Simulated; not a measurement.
# Cs2Hg2S3: from a guess to a relaxed structure, part 3 of 3

Aim: relax a trial structure of Cs2Hg2S3 and see where it ends.

DFT PBE, scalar-relativistic, plane waves, PAW.

## 4. Final relaxation

The end of the coarse run is made exact in the group found at a tolerance of 0.06 Å and reduced to its primitive cell.

Contents of input.yaml:

```yaml
crystal:
  lattice:
    - [4.1631128978, 2.4035743522, 6.0230847652]
    - [-4.1631128978, 2.4035743522, 6.0230847652]
    - [0.0, -4.8071487044, 6.0230847652]
  atoms:
    - { symbol: Cs, position: [0.0, 0.0, 0.0] }
    - { symbol: Cs, position: [0.5, 0.5, 0.5] }
    - { symbol: Hg, position: [0.803728965, 0.803728965, 0.803728965] }
    - { symbol: Hg, position: [0.196271035, 0.196271035, 0.196271035] }
    - { symbol: S, position: [0.0, 0.5, 0.0] }
    - { symbol: S, position: [0.0, 0.0, 0.5] }
    - { symbol: S, position: [0.5, 0.0, 0.0] }
basis:
  ecutwfc: 420
kpoints:
  mp_grid: { grid: [6, 6, 6] }
hamiltonian:
  xc: pbe
scf:
  occupations: { method: gaussian, width: 0.1 }
output:
  forces: true
  stress: true
  eigenvalues: true
relax:
  adjacent_minimum: "off"
  f_tol: 0.01
  max_steps: 80
  cell: { stress_tol: 0.05 }
```

On the command line:

```bash
$ dft run input.yaml --threads 1 --pin off --max-ram 2560MiB --backend cpu --events-out ev --progress --plain --runs-dir out
```

Log:

```text
Warning: RAYON_NUM_THREADS=1 ignored (pool sized by the plan → 1); use --threads N
Engine: dft, aarch64-unknown-linux-gnu
Pseudopotentials: kind: paw
Pseudopotential: Cs, paw, valence charge 9, recommended cutoff 420 eV (normal), Cs.paw
Pseudopotential: Hg, paw, valence charge 20, recommended cutoff 420 eV (normal), Hg.paw
Pseudopotential: S, paw, valence charge 6, recommended cutoff 420 eV (normal), S.paw
Functional definition: PBE
  parameter kappa = 0.804
  parameter beta = 0.06672455060314922
  exchange = pbe_x(kappa = kappa, mu = beta*pi^2/3)
  correlation = pbe_c(beta = beta)
Crystal: 7 atoms, lattice volume = 361.615 Å³
Basis set: ecut = 420 eV, 7047 PW (Γ), exchange–correlation on 108×108×108 points (8 copies of the dense FFT grid, shifted against one another)
Bands: 46, of which v1, the nominal top of the filled ones, is band 38 counted from 1 (37 counted from 0)
Symmetry: 12 space group operations
Space group: R-3m (ITA 166), of the structure as read, at distance tolerance 7.1e-5 Å
k-points: 32 of 216
Non-local potential: Cs, projectors of the file, l = 0: 3, l = 1: 2, l = 2: 2, l = 3: 2
Non-local potential: Hg, projectors of the file, l = 0: 3, l = 1: 2, l = 2: 2, l = 3: 1
Non-local potential: S, projectors of the file, l = 0: 2, l = 1: 2, l = 2: 2
PAW form: soft (Blöchl's): semilocal exchange-correlation on the pseudo side does not see the compensation charge
PAW one-centre angular grid: Cs, 194 points (default); XC on 64 Gauss nodes
PAW one-centre angular grid: Hg, 590 points (default); XC on 64 Gauss nodes
PAW one-centre angular grid: S, 110 points (default); XC on 64 Gauss nodes
Initial density: superposition of atomic densities (neutral atoms: chi_scale 0, normalization atom), corrected by the library's trained network
Initial wavefunctions: pseudopotential atomic-orbital guess
Functional: x = pbe(κ = 0.804, μ = 0.2195149727645171), c = pbe(β = 0.06672455060314922)
SCF iter   1: F=—  HF=-41677.428798 eV  |F-HF|=—  |Δ(HF+E_count)|=         —  Δρ=1.72e-3  dr2=1.50e-2  ethr=1.77e-3  ⟨swp⟩=10.1  Hψ=7413  notcnv=0  defer=9
preconditioner: auto → Resta (q_TF=auto, 2.104 Å⁻¹)  ε∞=3.4  [insulator: Δε(μ)=0.276 eV  Ē_g=9.486 eV  σ=0.100 eV  W_gap=0.62  n_scr=58 (ndim 8)  ℏωp=14.6 eV  f_vac=0.324  D(μ)=1.06/eV (n_scr^D=0)  ε∞_Penn≈3.4]
SCF iter   2: F=—  HF=-41677.427433 eV  |F-HF|=—  |Δ(HF+E_count)|=   1.36e-3  Δρ=7.43e-4  dr2=3.13e-3  ethr=1.98e-5  ⟨swp⟩=2.2  Hψ=2525  notcnv=0  defer=10
SCF iter   3: F=—  HF=-41677.427565 eV  |F-HF|=—  |Δ(HF+E_count)|=   1.32e-4  Δρ=1.89e-4  dr2=3.97e-4  ethr=4.12e-6  ⟨swp⟩=2.1  Hψ=2293  notcnv=0  defer=10
SCF iter   4: F=—  HF=-41677.427659 eV  |F-HF|=—  |Δ(HF+E_count)|=   9.46e-5  Δρ=6.98e-5  dr2=4.50e-5  ethr=5.22e-7  ⟨swp⟩=2.0  Hψ=2299  notcnv=0  defer=10
SCF iter   5: F=—  HF=-41677.427538 eV  |F-HF|=—  |Δ(HF+E_count)|=   1.21e-4  Δρ=4.31e-5  dr2=7.27e-6  ethr=5.92e-8  ⟨swp⟩=2.0  Hψ=2226  notcnv=0  defer=10
SCF iter   6: F=—  HF=-41677.427537 eV  |F-HF|=—  |Δ(HF+E_count)|=   3.26e-7  Δρ=9.54e-6  dr2=5.63e-7  ethr=9.57e-9  ⟨swp⟩=2.0  Hψ=2534  notcnv=0  defer=10
SCF iter   7: F=-41677.427538 eV  HF=-41677.427538 eV  |F-HF|=2.88e-8  |Δ(HF+E_count)|=   6.27e-7  Δρ=3.11e-6  dr2=6.20e-8  ethr=1.32e-10  ⟨swp⟩=13.1  Hψ=7533  notcnv=0
SCF 1 converged in 7 iterations: F = -41677.427538 eV  dr2 = 6.20e-8
relax step   1: F+E_penalty+E_count = -41677.42753813 eV  Δ(F+E_penalty+E_count) = +0.000e0 eV  max|allowed force component| = 1.603e-2 eV/Å  Δτ_max = 0.0000 Å  P = +0.081 GPa  Ω = 361.615 Å³  (7 SCF iters, dr2 threshold 1.00e-7 eV, accepted)
Crystal: 7 atoms, lattice volume = 362.506 Å³
Basis set: ecut = 420 eV, 7071 PW (Γ), exchange–correlation on 108×108×108 points (8 copies of the dense FFT grid, shifted against one another)
Initial density: handed on by an earlier stage of this run
Initial wavefunctions: those handed on with the density
iter 1 solved again at ethr=5.73e-8 eV; its pass at ethr=3.10e-3 eV (dr2=4.36e-5 eV) is discarded
SCF iter   1: F=—  HF=-41677.427988 eV  |F-HF|=—  |Δ(HF+E_count)|=         —  Δρ=8.12e-5  dr2=5.99e-5  ethr=5.73e-8  ⟨swp⟩=2.7  Hψ=6753  notcnv=0
preconditioner: auto → Resta (q_TF=auto, 2.103 Å⁻¹)  ε∞=3.4  [insulator: Δε(μ)=0.291 eV  Ē_g=9.497 eV  σ=0.100 eV  W_gap=0.62  n_scr=58 (ndim 8)  ℏωp=14.6 eV  f_vac=0.323  D(μ)=1.06/eV (n_scr^D=0)  ε∞_Penn≈3.4]
SCF iter   2: F=—  HF=-41677.427908 eV  |F-HF|=—  |Δ(HF+E_count)|=   8.01e-5  Δρ=3.03e-5  dr2=9.14e-6  ethr=5.73e-8  ⟨swp⟩=2.0  Hψ=2082  notcnv=0
SCF iter   3: F=—  HF=-41677.427825 eV  |F-HF|=—  |Δ(HF+E_count)|=   8.32e-5  Δρ=1.34e-5  dr2=2.42e-6  ethr=1.20e-8  ⟨swp⟩=2.3  Hψ=2385  notcnv=0
SCF iter   4: F=—  HF=-41677.427824 eV  |F-HF|=—  |Δ(HF+E_count)|=   7.78e-7  Δρ=3.74e-6  dr2=1.20e-7  ethr=3.18e-9  ⟨swp⟩=2.0  Hψ=2276  notcnv=0
SCF iter   5: F=-41677.427824 eV  HF=-41677.427824 eV  |F-HF|=8.44e-10  |Δ(HF+E_count)|=   3.41e-8  Δρ=1.77e-6  dr2=1.07e-8  ethr=2.78e-11  ⟨swp⟩=7.1  Hψ=6547  notcnv=0
SCF 2 converged in 5 iterations: F = -41677.427824 eV  dr2 = 1.07e-8
relax step   2: F+E_penalty+E_count = -41677.42782434 eV  Δ(F+E_penalty+E_count) = -2.862e-4 eV  max|allowed force component| = 3.494e-3 eV/Å  Δτ_max = 0.0007 Å  P = +0.036 GPa  Ω = 362.506 Å³  energy of the carried Pulay correction = -4.706e-5 eV  (5 SCF iters, dr2 threshold 2.11e-8 eV, accepted)
Initial wavefunctions: pseudopotential atomic-orbital guess (no wavefunctions were taken with the density)
iter 1 solved again at ethr=6.34e-7 eV; its pass at ethr=3.10e-3 eV (dr2=4.81e-4 eV) is discarded
SCF iter   1: F=—  HF=-41677.426790 eV  |F-HF|=—  |Δ(HF+E_count)|=         —  Δρ=4.12e-5  dr2=1.87e-7  ethr=6.34e-7  ⟨swp⟩=3.0  Hψ=10639  notcnv=0
eigensolver tolerance schedule: the retry pair's looser diagonalisation over-reported the residual by 2575.36 of it (diagonalisation noise at 1.11 of the residual, at the tolerance the schedule requests for it); recorded, not acted on — ethr = c·dr2/N_el stays at c = 1.0e-1
preconditioner: auto → Resta (q_TF=auto, 2.103 Å⁻¹)  ε∞=3.4  [insulator: Δε(μ)=0.292 eV  Ē_g=9.494 eV  σ=0.100 eV  W_gap=0.62  n_scr=58 (ndim 8)  ℏωp=14.6 eV  f_vac=0.323  D(μ)=1.06/eV (n_scr^D=0)  ε∞_Penn≈3.4]
SCF iter   2: F=—  HF=-41677.427531 eV  |F-HF|=—  |Δ(HF+E_count)|=   7.42e-4  Δρ=2.07e-5  dr2=3.93e-8  ethr=2.46e-10  ⟨swp⟩=3.1  Hψ=2978  notcnv=0
SCF iter   3: F=—  HF=-41677.427855 eV  |F-HF|=—  |Δ(HF+E_count)|=   3.24e-4  Δρ=4.51e-6  dr2=4.97e-9  ethr=5.18e-11  ⟨swp⟩=3.0  Hψ=2684  notcnv=0
SCF iter   4: F=—  HF=-41677.427870 eV  |F-HF|=—  |Δ(HF+E_count)|=   1.50e-5  Δρ=7.24e-7  dr2=5.38e-10  ethr=6.54e-12  ⟨swp⟩=2.0  Hψ=2437  notcnv=0
SCF iter   5: F=—  HF=-41677.427871 eV  |F-HF|=—  |Δ(HF+E_count)|=   3.66e-7  Δρ=1.14e-7  dr2=1.01e-10  ethr=1.00e-12  ⟨swp⟩=2.0  Hψ=2337  notcnv=0
SCF iter   6: F=-41677.427871 eV  HF=-41677.427871 eV  |F-HF|=1.02e-10  |Δ(HF+E_count)|=  1.38e-10  Δρ=7.02e-8  dr2=2.03e-11  ethr=1.00e-12  ⟨swp⟩=8.9  Hψ=6171  notcnv=0
SCF 3 converged in 6 iterations: F = -41677.427871 eV  dr2 = 2.03e-11
relax step   3: F+E_penalty+E_count = -41677.42787070 eV  Δ(F+E_penalty+E_count) = -4.636e-5 eV  max|allowed force component| = 3.481e-3 eV/Å  Δτ_max = 0.0000 Å  P = +0.036 GPa  Ω = 362.506 Å³  stress off target by 3.60e-2 GPa  SCF on the basis re-selected at this cell (its energy is not comparable with the rows above)  (6 SCF iters)
basis re-selected at this cell: Δ(F+E_penalty+E_count) = -4.636e-5 eV, ΔP = -0.000 GPa vs the last step (what re-selecting the basis moved, of the pressure what is left beyond the Pulay correction that the steps carried, after the strain that the cell walked since its last selection, with what the two solves' SCF thresholds leave and, on support functions, any second-order correction that the steps lacked; it is no measure of the basis error at this ecutwfc). This SCF's stress stands 3.60e-2 GPa from its target on what of the cell is left free (relax.cell.stress_tol is 5.00e-2 GPa) and its largest allowed force component is 3.48e-3 eV/Å (relax.f_tol is 1.00e-2 eV/Å): within both
SCF converged after 6 iterations
Free energy (F): -41677.427871 eV
Harris-Foulkes:  -41677.427871 eV  (|F-HF|=1.02e-10)
Internal energy: -41677.422566 eV  (E = F + TS)
E sigma→0 (E₀):  -41677.425218 eV
Entropy (-TS):   -0.005305 eV (-0.758 meV/atom)
Fermi energy:    2.461631 eV
--- Per-component energies (eV) ---
  E_band       = -1446.628900
  E_kinetic    = 1807.886158
  E_local      = -11488.150969  (includes V_loc(G=0)·N_el)
  E_nonlocal   = 290.686709
  E_hartree    = 4958.850150
  E_xc         = -1078.879277
  E_vxc        = -1036.906413  (∫ρ·V_xc dr)
  E_paw        = -31822.541409  (= ΣΔE_a)
  E_vpaw       = -937.846942  (= ΣTr[D̂ρ^β])
  E_aug_tail   = 0.001886  (compensation charges beyond the density's cutoff)
  E_ewald      = -4345.275813
  E_smearing   = -0.005305  (= −TS)
  E_closure    = -0.000000  (closes the sum)
  Σ components = -41677.427871   (vs F -41677.427871, Δ=0.00e0)
--- Forces (eV/Å), atoms counted from 1 ---
  atom   1  Cs     0.00000000     0.00000000    -0.00000000
  atom   2  Cs     0.00000000     0.00000000    -0.00000000
  atom   3  Hg    -0.00000000    -0.00000000    -0.00348141
  atom   4  Hg     0.00000000     0.00000000     0.00348141
  atom   5  S      0.00000000     0.00000000     0.00000000
  atom   6  S     -0.00000000    -0.00000000     0.00000000
  atom   7  S     -0.00000000     0.00000000     0.00000000
  max |Σ_I F_I| component: 9.25e-18 eV/Å
--- Stress (GPa, compression-positive) ---
        0.035977       0.000000       0.000000
        0.000000       0.035977       0.000000
        0.000000       0.000000       0.035762
  P = ⅓ Tr σ = 0.0359 GPa (0.359 kbar)
--- Band table (eV; the first three rows and the last of 32) ---
  k-point 0: bands = ["-112.0339", "-112.0339", "-60.5031", "-60.5031", "-60.4926", "-60.4926", "-60.4925", "-60.4925", "-19.5131", "-18.9975", "-9.4247", "-9.0358", "-9.0358", "-6.4123", "-6.2388", "-6.2388", "-6.0110", "-5.8502", "-5.8502", "-4.6914", "-4.6914", "-4.5664", "-4.0290", "-4.0290", "-3.9323", "-3.9323", "-3.8315", "-3.5298", "-3.5298", "-2.6545", "0.2450", "0.2450", "1.0691", "1.5028", "1.8236", "1.8236", "1.8821", "2.4406", "2.4406", "4.4219", "5.7346", "6.0656", "6.0656", "6.3622", "6.7549", "6.7549"]
  k-point 1: bands = ["-112.0339", "-112.0339", "-60.5031", "-60.5031", "-60.4926", "-60.4926", "-60.4925", "-60.4925", "-19.5131", "-18.9974", "-9.4062", "-9.0651", "-9.0363", "-6.4123", "-6.2369", "-6.2327", "-6.0018", "-5.8506", "-5.8442", "-4.6859", "-4.6849", "-4.5752", "-4.0259", "-4.0254", "-3.9398", "-3.9379", "-3.8269", "-3.5620", "-3.5406", "-2.5193", "-0.0739", "0.3120", "1.0826", "1.4671", "1.7314", "1.8159", "1.8396", "2.3509", "2.7323", "4.6146", "5.7286", "5.9184", "6.1766", "6.5196", "6.9372", "6.9463"]
  k-point 2: bands = ["-112.0339", "-112.0339", "-60.5031", "-60.5031", "-60.4926", "-60.4926", "-60.4926", "-60.4925", "-19.5131", "-18.9974", "-9.3554", "-9.1369", "-9.0371", "-6.4122", "-6.2332", "-6.2204", "-5.9855", "-5.8515", "-5.8303", "-4.6746", "-4.6639", "-4.5984", "-4.0175", "-4.0130", "-3.9612", "-3.9520", "-3.8148", "-3.6194", "-3.5617", "-2.1868", "-0.6650", "0.4705", "1.1413", "1.3874", "1.5073", "1.6995", "1.8156", "2.1973", "3.3015", "4.9767", "5.4034", "6.1711", "6.4488", "6.6941", "7.0359", "7.3642"]
  k-point 31: bands = ["-112.0339", "-112.0339", "-60.5031", "-60.5031", "-60.4926", "-60.4926", "-60.4925", "-60.4925", "-19.5131", "-18.9972", "-9.4526", "-9.0437", "-9.0437", "-6.4136", "-6.2380", "-6.2380", "-5.9068", "-5.8130", "-5.8130", "-4.6949", "-4.6949", "-4.5690", "-4.0500", "-4.0500", "-3.9258", "-3.9258", "-3.6553", "-3.5266", "-3.5266", "-2.9523", "0.2118", "0.2118", "0.6838", "1.6077", "1.6903", "1.6903", "1.8898", "2.4308", "2.4308", "5.6666", "5.7204", "6.3309", "6.8001", "6.8001", "7.1122", "7.1122"]
--- Relaxed structure (2 steps of the walk, 2 accepted, 1 SCFs on fresh bases) ---
  F+E_penalty+E_count = -41677.42787070 eV   max|allowed force component| = 3.481e-3 eV/Å   (the final SCF, on the basis selected at the relaxed cell)
  cell:  # Å, volume = 362.5057 Å³
    - [4.166324657216371, 2.4054286623752463, 6.0286214096613255]
    - [-4.166324657216371, 2.4054286623752463, 6.0286214096613255]
    - [2.0111346236968077e-34, -4.810857324750493, 6.0286214096613255]
  atoms:
    - { symbol: Cs, position: [1.1722500951139329e-36, -1.1029981623694443e-35, 1.0333561986040876e-35] }
    - { symbol: Cs, position: [0.49999999999999994, 0.49999999999999994, 0.49999999999999994] }
    - { symbol: Hg, position: [0.8036925226555031, 0.8036925226555031, 0.8036925226555031] }
    - { symbol: Hg, position: [0.196307477344497, 0.196307477344497, 0.196307477344497] }
    - { symbol: S, position: [-2.7755575615628914e-17, 0.5, 0.0] }
    - { symbol: S, position: [0.0, 0.0, 0.5] }
    - { symbol: S, position: [0.5, -2.7755575615628914e-17, 0.0] }
```

Run time: 3.4 min. Hardware: 1 thread of Arm Neoverse N1, shared host; peak memory 0.78 GiB.

Relaxation path:

| step | E - E(step 1) (eV/cell) | largest force component (eV/Å) | pressure (GPa) | volume (Å³) |
| --- | --- | --- | --- | --- |
| 1 | 0.0000 | 0.0160 | 0.08 | 361.61 |
| 2 | -0.0003 | 0.0035 | 0.04 | 362.51 |
| 3 | -0.0003 | 0.0035 | 0.04 | 362.51 |

Step 1 is the start. Step 3 repeats the geometry before it on a plane-wave basis chosen anew for that cell, so its energy need not be comparable with the rows above.

Lengths and angles in the start's conventional setting:

|  | before | after | change |
| --- | --- | --- | --- |
| a (Å) | 8.326 | 8.333 | +0.1 % |
| b (Å) | 8.326 | 8.333 | +0.1 % |
| c (Å) | 18.069 | 18.086 | +0.1 % |
| volume (Å³/atom) | 51.66 | 51.79 | +0.2 % |
| shortest distance (Å) | 2.462 | 2.464 | +0.1 % |
| space group (0.01 Å) | R-3m | R-3m | same |

The run keeps the 12 symmetry operations of the start, so it could not have lowered the symmetry.

## 5. Changing settings: ecutwfc 44.1 Ry, pseudopotentials.kind paw, pseudopotentials.source jth, scf.algorithm density_mixing

Contents of input.yaml:

```yaml
crystal:
  lattice:
    - [4.1663246572, 2.4054286624, 6.0286214097]
    - [-4.1663246572, 2.4054286624, 6.0286214097]
    - [0.0, -4.8108573248, 6.0286214097]
  atoms:
    - { symbol: Cs, position: [0.0, 0.0, 0.0] }
    - { symbol: Cs, position: [0.5, 0.5, 0.5] }
    - { symbol: Hg, position: [0.8036925227, 0.8036925227, 0.8036925227] }
    - { symbol: Hg, position: [0.1963074773, 0.1963074773, 0.1963074773] }
    - { symbol: S, position: [0.0, 0.5, 0.0] }
    - { symbol: S, position: [0.0, 0.0, 0.5] }
    - { symbol: S, position: [0.5, 0.0, 0.0] }
basis:
  ecutwfc: "44.1 Ry"
kpoints:
  mp_grid: { grid: [6, 6, 6] }
hamiltonian:
  xc: pbe
  pseudopotentials: { kind: paw, source: jth }
scf:
  occupations: { method: gaussian, width: 0.1 }
  algorithm: density_mixing
output:
  forces: true
  eigenvalues: true
  stress: true
```

On the command line:

```bash
$ dft run input.yaml --threads 1 --pin off --max-ram 2560MiB --backend cpu --events-out ev --progress --plain --runs-dir out
```

Log (excerpt; [...] marks lines left out):

```text
Warning: basis.ecutwfc = 600.0110667240353 eV is below the records' recommended 1200 eV, and the density's cutoff is lower with it unless basis.ecutrho_ratio is high enough to keep the records' density cutoff: compare with a run at a higher cutoff
Warning: <dir> the checks of this Cs dataset prove no rule for summing its radial tables, as where they were carried onto another mesh than they were made on, and Gregory's rule is taken, under which a leading mesh point left out moves its sums only by what lay on the interval it spanned. [...]
Warning: <dir> the checks of this Hg dataset prove no rule for summing its radial tables, as where they were carried onto another mesh than they were made on, and Gregory's rule is taken, under which a leading mesh point left out moves its sums only by what lay on the interval it spanned. [...]
Warning: <dir> the checks of this S dataset prove no rule for summing its radial tables, as where they were carried onto another mesh than they were made on, and Gregory's rule is taken, under which a leading mesh point left out moves its sums only by what lay on the interval it spanned. [...]
Warning: RAYON_NUM_THREADS=1 ignored (pool sized by the plan → 1); use --threads N
[...]
SCF iter  10: F=-35925.840252 eV  HF=-35925.840252 eV  |F-HF|=6.20e-9  |Δ(HF+E_count)|=   1.79e-7  Δρ=2.33e-6  dr2=1.39e-8  ethr=1.67e-10  ⟨swp⟩=16.2  Hψ=7451  notcnv=0
[...]
SCF converged after 10 iterations
Free energy (F): -35925.840252 eV
[...]
E sigma→0 (E₀):  -35925.837592 eV
Entropy (-TS):   -0.005320 eV (-0.760 meV/atom)
Fermi energy:    2.110394 eV
[...]
--- Forces (eV/Å), atoms counted from 1 ---
  atom   1  Cs    -0.00000000     0.00000000     0.00000000
  atom   2  Cs     0.00000000     0.00000000     0.00000000
  atom   3  Hg     0.00000000     0.00000000    -0.02727604
  atom   4  Hg     0.00000000    -0.00000000     0.02727604
  atom   5  S     -0.00000000    -0.00000000    -0.00000000
  atom   6  S     -0.00000000     0.00000000    -0.00000000
  atom   7  S     -0.00000000    -0.00000000     0.00000000
[...]
--- Stress (GPa, compression-positive) ---
        0.149579       0.000000       0.000000
        0.000000       0.149579      -0.000000
        0.000000      -0.000000       0.071440
  P = ⅓ Tr σ = 0.1235 GPa (1.235 kbar)
--- Band table (eV; the first three rows and the last of 32) ---
[...]
```

Wall time 98 s (1 thread of Arm Neoverse N1, shared host); peak memory 1.1 GiB.

```tsv
run	ending	energy change	pressure (GPa)	gap (eV)	force (eV/Å)	cycles	time
step 4	converged	-	0.0	0.00	0.00	-	3.4 min
variant	converged	not comparable	0.1	0.00	0.03	10	98 s
```

After a change of potentials the difference of the totals has no physical meaning; the largest force goes from 0.00 to 0.03 eV/Å. The cutoff changed too. The cutoff is under what these potentials recommend, as the log warns, so basis error is mixed in.

## 6. Summary of results

This closing draws on all 3 parts. Changes of volume or cell count from the first structure of part 1.

| quantity | value |
| --- | --- |
| symmetry at the end (tolerance 0.05 Å) | space group R-3m (No. 166) |
| conventional cell | a = 8.333 Å, b = 8.333 Å, c = 18.086 Å, α = 90.00°, β = 90.00°, γ = 120.00° |
| volume | 51.79 Å³/atom |
| energy over the elements | -0.40 eV/atom |
| gap on the mesh | none (metal) |

The space group R-3m (No. 166) is kept, and the volume per atom grows by 20.4 % from the first guess. It lies below the elements, which doesn't yet make it stable: competing phases were not computed in this session. No finished test with a distortion of lower symmetry is shown, so the end may be a saddle point. Spin-orbit coupling is left out for Hg.
